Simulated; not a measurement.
# FeNi3: a relaxation, part 2 of 3

The task: find the equilibrium cell of FeNi3, and whether it has a gap.

DFT PBE, scalar-relativistic, plane waves, PAW. Earlier steps stand in the parts before.

## Step 3: Coarse relaxation

File input.yaml:

```yaml
crystal:
  lattice:
    - [-3.56151128, 3.56151128, -3.56151128]
    - [-3.56151128, -3.56151128, 3.56151128]
    - [3.56151128, 3.56151128, 3.56151128]
  atoms:
    - { symbol: Fe, position: [0.0, 0.0, 0.0], spin: 3.05 }
    - { symbol: Fe, position: [0.75, 0.25, 0.0], spin: 2.95 }
    - { symbol: Fe, position: [0.75, 0.0, 0.25], spin: 2.99 }
    - { symbol: Fe, position: [0.5, 0.5, 0.0], spin: 3.06 }
    - { symbol: Ni, position: [0.5, 0.25, 0.25], spin: 0.69 }
    - { symbol: Ni, position: [0.5, 0.0, 0.5], spin: 0.62 }
    - { symbol: Ni, position: [0.25, 0.75, 0.0], spin: 0.72 }
    - { symbol: Ni, position: [0.25, 0.5, 0.25], spin: 0.65 }
    - { symbol: Ni, position: [0.25, 0.25, 0.5], spin: 0.68 }
    - { symbol: Ni, position: [0.25, 0.0, 0.75], spin: 0.73 }
    - { symbol: Ni, position: [0.0, 0.75, 0.25], spin: 0.73 }
    - { symbol: Ni, position: [0.0, 0.5, 0.5], spin: 0.67 }
    - { symbol: Ni, position: [0.0, 0.25, 0.75], spin: 0.64 }
    - { symbol: Ni, position: [0.75, 0.75, 0.5], spin: 0.71 }
    - { symbol: Ni, position: [0.75, 0.5, 0.75], spin: 0.69 }
    - { symbol: Ni, position: [0.5, 0.75, 0.75], spin: 0.74 }
basis:
  ecutwfc: 420
kpoints:
  mp_grid: { grid: [4, 4, 4] }
hamiltonian:
  xc: pbe
scf:
  occupations: { method: gaussian, width: 0.1 }
output:
  forces: true
  stress: true
  eigenvalues: true
  populations: true
magnetization:
  spin_polarized: true
relax:
  adjacent_minimum: "off"
  f_tol: 0.05
  max_steps: 80
  cell: { stress_tol: 0.5 }
```

On the command line:

```bash
$ dft run input.yaml --threads 8 --pin off --max-ram 22528MiB --backend cpu --events-out ev --progress --plain --runs-dir out
```

The log of the run:

```text
Warning: RAYON_NUM_THREADS=8 ignored (pool sized by the plan → 8); use --threads N
Engine: dft, x86_64-unknown-linux-gnu
Pseudopotentials: kind: paw
Pseudopotential: Fe, paw, valence charge 16, recommended cutoff 420 eV (normal), Fe.paw
Pseudopotential: Ni, paw, valence charge 18, recommended cutoff 420 eV (normal), Ni.paw
Functional definition: PBE
  parameter kappa = 0.804
  parameter beta = 0.06672455060314922
  exchange = pbe_x(kappa = kappa, mu = beta*pi^2/3)
  correlation = pbe_c(beta = beta)
Crystal: 16 atoms, lattice volume = 180.702 Å³
Basis set: ecut = 420 eV, 3511 PW (Γ), exchange–correlation on 90×90×90 points (8 copies of the dense FFT grid, shifted against one another)
Bands: 181, of which v1, the nominal top of the filled ones, is band 140 counted from 1 (139 counted from 0)
Symmetry: 1 space group operations
Space group: P1 (ITA 1), of the structure as read, at distance tolerance 5.7e-5 Å
Magnetic group: BNS 1.1 (UNI 1), of the structure as read, at distance tolerance 5.7e-5 Å
k-points: 36 of 64 (time reversal used)
Non-local potential: Fe, projectors of the file, l = 0: 3, l = 1: 2, l = 2: 3, l = 3: 1
Non-local potential: Ni, projectors of the file, l = 0: 3, l = 1: 2, l = 2: 3, l = 3: 1
PAW form: soft (Blöchl's): semilocal exchange-correlation on the pseudo side does not see the compensation charge
PAW one-centre angular grid: Fe, 590 points (default); XC on 64 Gauss nodes
PAW one-centre angular grid: Ni, 590 points (default); XC on 64 Gauss nodes
Initial density: superposition of atomic densities (chi_scale 0.1, normalization cell)
Starting moments: Σ|m| = 20.32 μB on 16 of 16 sites
Initial wavefunctions: pseudopotential atomic-orbital guess
Functional: x = pbe(κ = 0.804, μ = 0.2195149727645171), c = pbe(β = 0.06672455060314922)
SCF iter   1: F=—  HF=-87989.182080 eV  |F-HF|=—  |Δ(HF+E_count)|=         —  Δρ=6.67e-2 (↑2.57e-2 ↓6.67e-2)  dr2=9.18e0  dr2_m=9.54e-1  M=19.501 μB ∫|m|=20.431 μB  β_m=0.30  ethr=3.10e-3  ⟨swp⟩=4.2  Hψ=38654  notcnv=0  defer=541
Mixer restart at iter 1: flushing history
preconditioner: auto → Kerker (q_TF=auto, 2.935 Å⁻¹)  [metal: Δε(μ)=0.003 eV  Ē_g=8.199 eV  σ=0.100 eV  W_gap=0.02  n_scr=78 (ndim 8)  ℏωp=34.1 eV  f_vac=0.000  D(μ)=24.29/eV (n_scr^D=368)]
spin=Collinear: Kerker preconditioning applied to the charge; magnetization (m = ρ↑ − ρ↓) channel mixes plain (no charge-response kernel on spin).
SCF iter   2: F=—  HF=-87987.726129 eV  |F-HF|=—  |Δ(HF+E_count)|=    1.46e0  Δρ=2.53e-2 (↑2.49e-2 ↓2.53e-2)  dr2=1.24e0  dr2_m=5.89e-1  M=19.534 μB ∫|m|=20.657 μB  β_m=0.34  ethr=3.10e-3  ⟨swp⟩=2.7  Hψ=20136  notcnv=0  defer=1795
SCF iter   3: F=—  HF=-87992.157589 eV  |F-HF|=—  |Δ(HF+E_count)|=    4.43e0  Δρ=2.15e-2 (↑2.15e-2 ↓1.39e-2)  dr2=5.51e-1  dr2_m=3.05e-1  M=19.396 μB ∫|m|=20.709 μB  β_m=0.65  ethr=4.43e-4  ⟨swp⟩=2.8  Hψ=18958  notcnv=0  defer=1795
SCF iter   4: F=—  HF=-87998.544936 eV  |F-HF|=—  |Δ(HF+E_count)|=    6.39e0  Δρ=2.15e-2 (↑1.80e-2 ↓2.15e-2)  dr2=1.88e0  dr2_m=1.47e-2  M=18.772 μB ∫|m|=20.479 μB  β_m=0.63  ethr=1.97e-4  ⟨swp⟩=2.7  Hψ=21155  notcnv=0  defer=1801
SCF iter   5: F=—  HF=-87999.068352 eV  |F-HF|=—  |Δ(HF+E_count)|=   5.23e-1  Δρ=1.13e-2 (↑8.72e-3 ↓1.13e-2)  dr2=4.73e-1  dr2_m=1.08e-2  M=18.549 μB ∫|m|=20.335 μB  β_m=0.72  ethr=1.97e-4  ⟨swp⟩=2.0  Hψ=20001  notcnv=0  defer=1798
SCF iter   6: F=—  HF=-87999.174867 eV  |F-HF|=—  |Δ(HF+E_count)|=   1.07e-1  Δρ=3.62e-3 (↑1.50e-3 ↓3.62e-3)  dr2=3.23e-2  dr2_m=3.59e-3  M=18.246 μB ∫|m|=20.056 μB  β_m=0.86  ethr=1.69e-4  ⟨swp⟩=2.0  Hψ=18896  notcnv=0  defer=1846
SCF iter   7: F=—  HF=-87999.224654 eV  |F-HF|=—  |Δ(HF+E_count)|=         —  Δρ=3.10e-3 (↑1.63e-3 ↓3.10e-3)  dr2=1.29e-2  dr2_m=5.70e-3  M=17.944 μB ∫|m|=19.753 μB  β_m=0.86  ethr=1.15e-5  ⟨swp⟩=2.0  Hψ=19489  notcnv=0  defer=1846
Mixer restart at iter 7: flushing history
SCF iter   8: F=—  HF=-87999.233346 eV  |F-HF|=—  |Δ(HF+E_count)|=   8.69e-3  Δρ=4.25e-3 (↑2.29e-3 ↓4.25e-3)  dr2=4.57e-2  dr2_m=3.00e-3  M=17.907 μB ∫|m|=19.709 μB  β_m=0.48  ethr=4.60e-6  ⟨swp⟩=2.0  Hψ=25066  notcnv=0  defer=1845  recentre
SCF iter   9: F=—  HF=-87999.226713 eV  |F-HF|=—  |Δ(HF+E_count)|=   6.63e-3  Δρ=2.10e-3 (↑1.15e-3 ↓2.10e-3)  dr2=8.70e-3  dr2_m=1.73e-3  M=17.922 μB ∫|m|=19.724 μB  β_m=0.57  ethr=4.60e-6  ⟨swp⟩=2.0  Hψ=24271  notcnv=0  defer=1844
SCF iter  10: F=—  HF=-87999.226259 eV  |F-HF|=—  |Δ(HF+E_count)|=   4.54e-4  Δρ=3.48e-4 (↑2.29e-4 ↓3.48e-4)  dr2=3.48e-4  dr2_m=3.94e-5  M=17.897 μB ∫|m|=19.690 μB  β_m=0.52  ethr=3.11e-6  ⟨swp⟩=2.0  Hψ=17286  notcnv=0  defer=1844
SCF iter  11: F=—  HF=-87999.226192 eV  |F-HF|=—  |Δ(HF+E_count)|=   6.71e-5  Δρ=1.26e-4 (↑1.24e-4 ↓1.26e-4)  dr2=3.22e-5  dr2_m=6.34e-6  M=17.895 μB ∫|m|=19.687 μB  β_m=0.68  ethr=1.24e-7  ⟨swp⟩=2.0  Hψ=18906  notcnv=0  defer=1844
SCF iter  12: F=—  HF=-87999.226224 eV  |F-HF|=—  |Δ(HF+E_count)|=   3.25e-5  Δρ=1.14e-4 (↑6.27e-5 ↓1.14e-4)  dr2=3.71e-5  dr2_m=2.27e-6  M=17.896 μB ∫|m|=19.688 μB  β_m=0.63  ethr=1.15e-8  ⟨swp⟩=2.0  Hψ=23125  notcnv=0  defer=1844
SCF iter  13: F=—  HF=-87999.226224 eV  |F-HF|=—  |Δ(HF+E_count)|=   2.07e-7  Δρ=6.37e-5 (↑4.53e-5 ↓6.37e-5)  dr2=1.24e-5  dr2_m=3.50e-7  M=17.897 μB ∫|m|=19.689 μB  β_m=0.62  ethr=1.15e-8  ⟨swp⟩=2.0  Hψ=22694  notcnv=0  defer=1844
SCF iter  14: F=—  HF=-87999.226223 eV  |F-HF|=—  |Δ(HF+E_count)|=   1.21e-6  Δρ=3.52e-5 (↑2.81e-5 ↓3.52e-5)  dr2=4.20e-6  dr2_m=1.28e-7  M=17.897 μB ∫|m|=19.689 μB  β_m=0.56  ethr=4.44e-9  ⟨swp⟩=2.6  Hψ=18466  notcnv=0  defer=1844
SCF iter  15: F=—  HF=-87999.226222 eV  |F-HF|=—  |Δ(HF+E_count)|=   5.45e-7  Δρ=1.10e-5 (↑6.45e-6 ↓1.10e-5)  dr2=2.75e-7  dr2_m=5.46e-8  M=17.897 μB ∫|m|=19.689 μB  β_m=0.56  ethr=1.50e-9  ⟨swp⟩=2.0  Hψ=16925  notcnv=0  defer=1844
SCF iter  16: F=—  HF=-87999.226222 eV  |F-HF|=—  |Δ(HF+E_count)|=   5.25e-9  Δρ=7.54e-6 (↑3.52e-6 ↓7.54e-6)  dr2=1.55e-7  dr2_m=1.73e-8  M=17.897 μB ∫|m|=19.688 μB  β_m=0.73  ethr=9.82e-11  ⟨swp⟩=2.2  Hψ=20085  notcnv=0  defer=1844
SCF iter  17: F=—  HF=-87999.226222 eV  |F-HF|=—  |Δ(HF+E_count)|=   1.99e-9  Δρ=3.83e-6 (↑2.61e-6 ↓3.83e-6)  dr2=4.25e-8  dr2_m=3.21e-9  M=17.897 μB ∫|m|=19.688 μB  β_m=0.71  ethr=5.52e-11  ⟨swp⟩=2.0  Hψ=18975  notcnv=0  defer=1844
SCF iter  18: F=—  HF=-87999.226222 eV  |F-HF|=—  |Δ(HF+E_count)|=   2.08e-9  Δρ=2.86e-6 (↑1.41e-6 ↓2.86e-6)  dr2=2.19e-8  dr2_m=1.23e-9  M=17.897 μB ∫|m|=19.688 μB  β_m=0.60  ethr=1.52e-11  ⟨swp⟩=2.0  Hψ=19289  notcnv=0  defer=1844
SCF iter  19: F=-87999.226222 eV  HF=-87999.226222 eV  |F-HF|=4.69e-8  |Δ(HF+E_count)|=  1.31e-10  Δρ=4.24e-6 (↑1.57e-6 ↓4.24e-6)  dr2=5.02e-8  dr2_m=3.76e-9  M=17.897 μB ∫|m|=19.688 μB  ethr=7.83e-12  ⟨swp⟩=7.4  Hψ=57588  notcnv=0
SCF 1 converged in 19 iterations: F = -87999.226222 eV  dr2 = 5.02e-8
relax step   1: F+E_penalty+E_count = -87999.22622240 eV  Δ(F+E_penalty+E_count) = +0.000e0 eV  max|allowed force component| = 6.388e-1 eV/Å  Δτ_max = 0.0000 Å  P = -3.247 GPa  Ω = 180.702 Å³  (19 SCF iters, dr2 threshold 1.00e-7 eV, accepted)
[... 20 lines left out ...]
relax step   2: F+E_penalty+E_count = -87999.27993565 eV  Δ(F+E_penalty+E_count) = -5.371e-2 eV  max|allowed force component| = 4.142e-1 eV/Å  Δτ_max = 0.0243 Å  P = -1.508 GPa  Ω = 178.953 Å³  energy of the carried Pulay correction = +6.947e-4 eV  (12 SCF iters, dr2 threshold 1.60e-6 eV, accepted)
[... 17 lines left out ...]
relax step   3: F+E_penalty+E_count = -87999.30527706 eV  Δ(F+E_penalty+E_count) = -2.534e-2 eV  max|allowed force component| = 2.121e-2 eV/Å  Δτ_max = 0.0421 Å  P = +0.275 GPa  Ω = 177.344 Å³  energy of the carried Pulay correction = +1.340e-3 eV  (11 SCF iters, dr2 threshold 1.60e-6 eV, accepted)
[... 15 lines left out ...]
relax step   4: F+E_penalty+E_count = -87999.30377951 eV  Δ(F+E_penalty+E_count) = +1.498e-3 eV  max|allowed force component| = 2.108e-2 eV/Å  Δτ_max = 0.0000 Å  P = +0.288 GPa  Ω = 177.344 Å³  stress off target by 3.63e-1 GPa  SCF on the basis re-selected at this cell (its energy is not comparable with the rows above)  (10 SCF iters)
basis re-selected at this cell: Δ(F+E_penalty+E_count) = +1.498e-3 eV, ΔP = +0.013 GPa vs the last step (what re-selecting the basis moved, of the pressure what is left beyond the Pulay correction that the steps carried, after the strain that the cell walked since its last selection, with what the two solves' SCF thresholds leave and, on support functions, any second-order correction that the steps lacked; it is no measure of the basis error at this ecutwfc). This SCF's stress stands 3.63e-1 GPa from its target on what of the cell is left free (relax.cell.stress_tol is 5.00e-1 GPa) and its largest allowed force component is 2.11e-2 eV/Å (relax.f_tol is 5.00e-2 eV/Å): within both
SCF converged after 10 iterations
Magnetization: 17.7834 μB (148.8917 up, 131.1083 down)
Absolute magnetization: 19.5473 μB (∫|ρ↑−ρ↓|, with the PAW one-centre terms)
Spin contamination: 0.4437 ħ² per cell (⟨S²⟩ above its minimum at these occupations)
Per-site moments (μB) at R_I (Å): [(2.76222921938305, 1.0216008273924697), (2.649153125996761, 1.0213242214338292), (2.699778901782354, 1.0109176402067), (2.7512894994623047, 1.0194177496588914), (0.6300938829567352, 1.0199233846918436), (0.5563188427591504, 1.0130707534201135), (0.6504051665758263, 1.0232385216847206), (0.584755171509241, 1.024985286749605), (0.6114364044257893, 1.024985286749605), (0.663176391420533, 1.0194177496588914), (0.6555297115617487, 1.028254267344612), (0.6014657895992721, 1.0134495949593134), (0.5872703022868837, 1.0109176402067), (0.6439943839377791, 1.017593816127547), (0.6179358847351293, 1.0213242214338292), (0.6687392306272758, 1.0292418337324059)]
Free energy (F): -87999.303780 eV
Harris-Foulkes:  -87999.303780 eV  (|F-HF|=1.11e-8)
Internal energy: -87999.219681 eV  (E = F + TS)
E sigma→0 (E₀):  -87999.261730 eV
Entropy (-TS):   -0.084098 eV (-5.256 meV/atom)
Fermi energy:    18.205607 eV
--- Per-component energies (eV) ---
  E_band       = -4294.998233
  E_kinetic    = 4782.211612
  E_local      = -49933.544259  (includes V_loc(G=0)·N_el)
  E_nonlocal   = 8505.158691
  E_hartree    = 20884.508609
  E_xc         = -1488.167611
  E_vxc        = -1918.055686  (∫ρ·V_xc dr)
  E_paw        = -25023.554488  (= ΣΔE_a)
  E_vpaw       = -7499.802867  (= ΣTr[D̂ρ^β])
  E_aug_tail   = 0.008047  (compensation charges beyond the density's cutoff)
  E_ewald      = -45725.840281
  E_smearing   = -0.084098  (= −TS)
  E_closure    = -0.000000  (closes the sum)
  Σ components = -87999.303780   (vs F -87999.303780, Δ=0.00e0)
--- Forces (eV/Å), atoms counted from 1 ---
  atom   1  Fe     0.00013422     0.00622190    -0.02108127
  atom   2  Fe     0.00211406    -0.00705250     0.00590725
  atom   3  Fe     0.00326437    -0.00618721    -0.00130897
  atom   4  Fe     0.00054419     0.00780414    -0.01482365
  atom   5  Ni    -0.01083280    -0.01155372    -0.00981154
  atom   6  Ni     0.02076107    -0.00345505     0.00166550
  atom   7  Ni    -0.01636091     0.00748424    -0.00297513
  atom   8  Ni     0.00572673     0.00378552     0.01402995
  atom   9  Ni    -0.00627894    -0.01242301    -0.01027607
  atom  10  Ni     0.00520561     0.00671369     0.00377116
  atom  11  Ni     0.00923380    -0.01849677     0.00322614
  atom  12  Ni    -0.00932880    -0.00485368    -0.00998526
  atom  13  Ni     0.00302533     0.01578745     0.01199762
  atom  14  Ni     0.00435248    -0.00404307    -0.00556608
  atom  15  Ni    -0.00164358     0.00028298     0.01952402
  atom  16  Ni    -0.00991534     0.01998456     0.01570163
  max |Σ_I F_I| component: 4.69e-6 eV/Å
--- Stress (GPa, compression-positive) ---
        0.286096       0.059055       0.008651
        0.059055       0.270195      -0.057106
        0.008651      -0.057106       0.307296
  P = ⅓ Tr σ = 0.2879 GPa (2.879 kbar)
--- Band table (eV; the first three rows and the last of 72) ---
  k-point 0 ↑: bands = ["-85.4784", "-85.4585", "-85.4499", "-85.4248", "-85.4194", "-85.4092", "-85.3613", "-85.3517", "-85.3441", "-85.3089", "-85.3025", "-85.2319", "-70.5539", "-70.5462", "-70.4506", "-70.3322", "-45.9103", "-45.9016", "-45.8868", "-45.8728", "-45.8683", "-45.8624", "-45.8599", "-45.8426", "-45.8364", "-45.8307", "-45.8243", "-45.8210", "-45.8158", "-45.8021", "-45.7944", "-45.7881", "-45.7754", "-45.7696", "-45.7604", "-45.7517", "-45.7431", "-45.7403", "-45.7332", "-45.7219", "-45.7176", "-45.7154", "-45.7046", "-45.6933", "-45.6851", "-45.6847", "-45.6663", "-45.6568", "-45.6367", "-45.6111", "-45.6074", "-45.5624", "-36.6444", "-36.6331", "-36.6139", "-36.6043", "-36.5542", "-36.5531", "-36.5323", "-36.4784", "-36.4505", "-36.4230", "-36.3979", "-36.2363", "9.1653", "13.1605", "13.2336", "13.3767", "13.6090", "13.7290", "13.7333", "13.7346", "13.7741", "13.8246", "13.8427", "13.8593", "13.8951", "13.9105", "13.9382", "13.9573", "13.9716", "14.0003", "14.0344", "14.7960", "14.8709", "14.9111", "14.9186", "14.9616", "14.9945", "15.0207", "15.0363", "15.0689", "15.0961", "15.1220", "15.1260", "15.1838", "15.1925", "15.2026", "15.2264", "15.2592", "15.2621", "15.2830", "15.3447", "15.3966", "15.4160", "15.4438", "15.4723", "15.7194", "15.7295", "15.7325", "16.1534", "16.1949", "16.3018", "16.3356", "16.3437", "16.3852", "16.4219", "16.4551", "16.4647", "16.4735", "16.4773", "16.5095", "16.6998", "16.7412", "16.7463", "16.7679", "16.7777", "16.7965", "16.8147", "16.8363", "16.8422", "16.8591", "16.8734", "16.8865", "16.8878", "16.8970", "17.5612", "17.5725", "17.5897", "17.7156", "17.7251", "17.7654", "17.7890", "17.8019", "17.8242", "19.0579", "19.1029", "19.1191", "19.1218", "19.1414", "19.1682", "19.1727", "19.1762", "19.2190", "19.2475", "19.2572", "19.2631", "20.5144", "20.5403", "20.5560", "27.2731", "27.3425", "27.4278", "29.4395", "29.5053", "29.5343", "29.5604", "29.5699", "29.5920", "29.6214", "29.6314", "29.6501", "29.6769", "29.7089", "29.7643", "30.7020", "30.7103", "30.7579", "30.7821", "30.8133", "30.8200"]
[... 3 lines left out ...]
--- Relaxed structure (3 steps of the walk, 3 accepted, 1 SCFs on fresh bases) ---
  F+E_penalty+E_count = -87999.30377951 eV   max|allowed force component| = 2.108e-2 eV/Å   (the final SCF, on the basis selected at the relaxed cell)
  cell:  # Å, volume = 177.3436 Å³
    - [-3.54211744244639, 3.5369352786648967, -3.533331916944626]
    - [-3.5302177259014274, -3.5285153773056757, 3.529852101758885]
    - [3.533697541087169, 3.54598877229691, 3.5508053119358607]
  atoms:
    - { symbol: Fe, position: [0.0034013672228465964, -0.00041637805905644226, -0.002026231673044217] }
    - { symbol: Fe, position: [0.7517776374701727, 0.25195108554482726, -0.002671153958527517] }
    - { symbol: Fe, position: [0.7522237168210137, 0.006747079027288744, 0.2621777328776522] }
    - { symbol: Fe, position: [0.49362344231821503, 0.49452181701076614, -0.004581636829303481] }
    - { symbol: Ni, position: [0.501422496643883, 0.25079083741078334, 0.25092088545910934] }
    - { symbol: Ni, position: [0.49904536723227694, -0.0006195697188822015, 0.4994939475896467] }
    - { symbol: Ni, position: [0.2509978706237859, 0.7484546569239519, -0.00012139127644300585] }
    - { symbol: Ni, position: [0.2504917353459504, 0.500775229071041, 0.25188085626533235] }
    - { symbol: Ni, position: [0.2501681637675834, 0.24971596483554054, 0.4979167226384553] }
    - { symbol: Ni, position: [0.2498631357812218, 0.000396506774645089, 0.7497438113107359] }
    - { symbol: Ni, position: [-0.001122948840819165, 0.7503163881202072, 0.24995243091843652] }
    - { symbol: Ni, position: [-0.00038914808948111053, 0.4978678465228606, 0.4985513938026566] }
    - { symbol: Ni, position: [-0.0001523835028798366, 0.2506520567938381, 0.750349530556225] }
    - { symbol: Ni, position: [0.7480176950300876, 0.748701445078422, 0.49750815065342097] }
    - { symbol: Ni, position: [0.7493914621223906, 0.4991100942283435, 0.7491776179826405] }
    - { symbol: Ni, position: [0.5012403900537528, 0.7510349404354228, 0.7517273336830057] }
--- Löwdin populations: 16 sites ---
  site symbol       q [e]    m [muB]
     0     Fe     15.7129     2.8302
     1     Fe     15.7405     2.7284
     2     Fe     15.7253     2.7811
     3     Fe     15.7163     2.8210
     4     Ni     17.7844     0.6147
     5     Ni     17.8115     0.5293
     6     Ni     17.7855     0.6287
     7     Ni     17.8002     0.5642
     8     Ni     17.7976     0.5894
     9     Ni     17.7835     0.6409
    10     Ni     17.7787     0.6392
    11     Ni     17.8014     0.5735
    12     Ni     17.7937     0.5734
    13     Ni     17.7900     0.6208
    14     Ni     17.7918     0.5980
    15     Ni     17.7756     0.6515
  spilling = 0.012897 (of n_electrons = 280.000000)
```

Run time: 3.3 min. Hardware: 8 threads of Intel Xeon Platinum 8488C (Sapphire Rapids), shared host; peak memory 2.8 GiB.

The steps of the relaxation:

| step | energy from step 1 (eV/cell) | largest force component (eV/Å) | pressure (GPa) | volume (Å³) |
| --- | --- | --- | --- | --- |
| 1 | 0.0000 | 0.6388 | -3.25 | 180.70 |
| 2 | -0.0537 | 0.4142 | -1.51 | 178.95 |
| 3 | -0.0791 | 0.0212 | 0.28 | 177.34 |
| 4 | -0.0776 | 0.0211 | 0.29 | 177.34 |

Step 1 is the start. Step 4 repeats the geometry before it on a plane-wave basis chosen anew for that cell, so its energy need not be comparable with the rows above.

|  | before | after | change |
| --- | --- | --- | --- |
| a (Å) | 6.169 | 6.127 | -0.7 % |
| b (Å) | 6.169 | 6.113 | -0.9 % |
| c (Å) | 6.169 | 6.138 | -0.5 % |
| α (°) | 109.47 | 109.38 | -0.1 % |
| β (°) | 109.47 | 109.45 | 0.0 % |
| γ (°) | 109.47 | 109.41 | -0.1 % |
| volume (Å³/atom) | 11.29 | 11.08 | -1.9 % |
| shortest distance (Å) | 2.518 | 2.451 | -2.7 % |
| space group (0.01 Å) | P1 | P1 | same |

Per atom:

```csv
atom,moment in the atom's sphere (μB),Löwdin electrons
Fe1,2.76,15.71
Fe2,2.65,15.74
Fe3,2.70,15.73
Fe4,2.75,15.72
Ni5,0.63,17.78
Ni6,0.56,17.81
Ni7,0.65,17.79
Ni8,0.58,17.80
Ni9,0.61,17.80
Ni10,0.66,17.78
Ni11,0.66,17.78
Ni12,0.60,17.80
Ni13,0.59,17.79
Ni14,0.64,17.79
Ni15,0.62,17.79
Ni16,0.67,17.78
```

The Löwdin counts miss 3.61 of the 280 electrons, which the atomic orbitals do not span, so they are no charges.

(Part 2 of 3 ends here.)
